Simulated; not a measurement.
This script for a rigid scan of one bond length of AsBH6OSi, SMILES [SiH3]OB[AsH2] with the program through its Python package holds a mistake.

`asbh6osi_scan.py`
```python
"""Stretching a bond of AsBH6OSi, the rest held rigid."""

import warnings

import dft as az
import numpy as np

GEOMETRY = """
Si   -1.28250   -0.66850   -0.47600
O    -0.26710   -0.94970    0.88420
B     0.38500    0.33010    1.16000
As    2.23220    0.73280    0.38800
H    -0.47750   -0.24480   -1.63350
H    -2.28470    0.36190   -0.15850
H    -1.98150   -1.91520   -0.82060
H    -0.11330    1.09670    1.90900
H     2.15640   -0.47720   -0.59990
H     1.63290    1.73410   -0.65270
"""

warnings.simplefilter("ignore", az.DeckWarning)

asbh6osi = az.Crystal.molecule()
for line in GEOMETRY.strip().splitlines():
    symbol, *xyz = line.split()
    asbh6osi = asbh6osi.atom(symbol, [float(v) for v in xyz])

symbols = [site.symbol for site in asbh6osi.cartesian_sites]
start = np.array([site.position_ang for site in asbh6osi.cartesian_sites])
axis = (start[1] - start[2]) / np.linalg.norm(start[1] - start[2])
moving = [0, 1, 4, 5, 6]
lengths, energies = [1.287, 1.346, 1.404, 1.463, 1.521, 1.58, 1.638, 1.726], []
for length in lengths:
    xyz = start.copy()
    xyz[moving] += (length - np.linalg.norm(start[1] - start[2])) * axis
    point = az.Crystal.molecule()
    for symbol, place in zip(symbols, xyz):
        point = point.atom(symbol, place.tolist())
    base = point.calculation()
    base = base.basis(gaussian="def2-SVP")
    base = base.functional("r2scan0")
    base = base.charge(0.5)
    r = base.run(threads=1).report
    energies.append(r["free_energy_ev"])
    print(f"r = {length:6.3f} A  E = {energies[-1]:.5f} eV  <S^2> = {abs(r['mean_field']['state']['spin_squared']):.3f}")

# quartic fit about the minimum
fit = np.polynomial.Polynomial.fit(lengths, np.array(energies) - min(energies), 4).convert()
roots = [r.real for r in fit.deriv().roots() if abs(r.imag) < 1e-9 and fit.deriv(2)(r.real) > 0]
r_e = min(roots, key=lambda r: abs(r - lengths[int(np.argmin(energies))]))
print(f"minimum of the fit at {r_e:.4f} A, force constant {fit.deriv(2)(r_e):.2f} eV/A^2")
```

`python asbh6osi_scan.py` gives:
```text
Traceback (most recent call last):
  File "asbh6osi_scan.py", line 43, in <module>
    r = base.run(threads=1).report
        ~~~~~~~~^^^^^^^^^^^
  ...
dft.RefusalError: invalid value for `total_charge`: a molecule in open space takes a whole number
```
(Library frames cut from the traceback.)

Find the fault and give the corrected script.

The fault: a molecule's charge must be whole. Mended:

```diff
--- before
+++ after
@@ -41,3 +41,2 @@
     base = base.functional("r2scan0")
-    base = base.charge(0.5)
     r = base.run(threads=1).report
```

The mended script runs so:

```console
$ python asbh6osi_scan.py
r =  1.287 A  E = -71525.59152 eV  <S^2> = 0.000
r =  1.346 A  E = -71525.73581 eV  <S^2> = 0.000
r =  1.404 A  E = -71525.72345 eV  <S^2> = 0.000
r =  1.463 A  E = -71525.60063 eV  <S^2> = 0.000
r =  1.521 A  E = -71525.40476 eV  <S^2> = 0.000
r =  1.580 A  E = -71525.15396 eV  <S^2> = 0.000
r =  1.638 A  E = -71524.87461 eV  <S^2> = 0.000
r =  1.726 A  E = -71524.41664 eV  <S^2> = 0.000
minimum of the fit at 1.3694 A, force constant 39.25 eV/A^2
```

Total energies depend on the basis set; only differences at equal settings carry meaning. The rest of the molecule is held rigid at a force-field or estimated start geometry, and the basis set is modest; single-reference methods fail as a bond breaks. The orbitals are restricted, so S² is zero by construction. Timing: 68 s on 1 thread of Arm Neoverse V1 (shared host), peak memory 0.32 GiB.
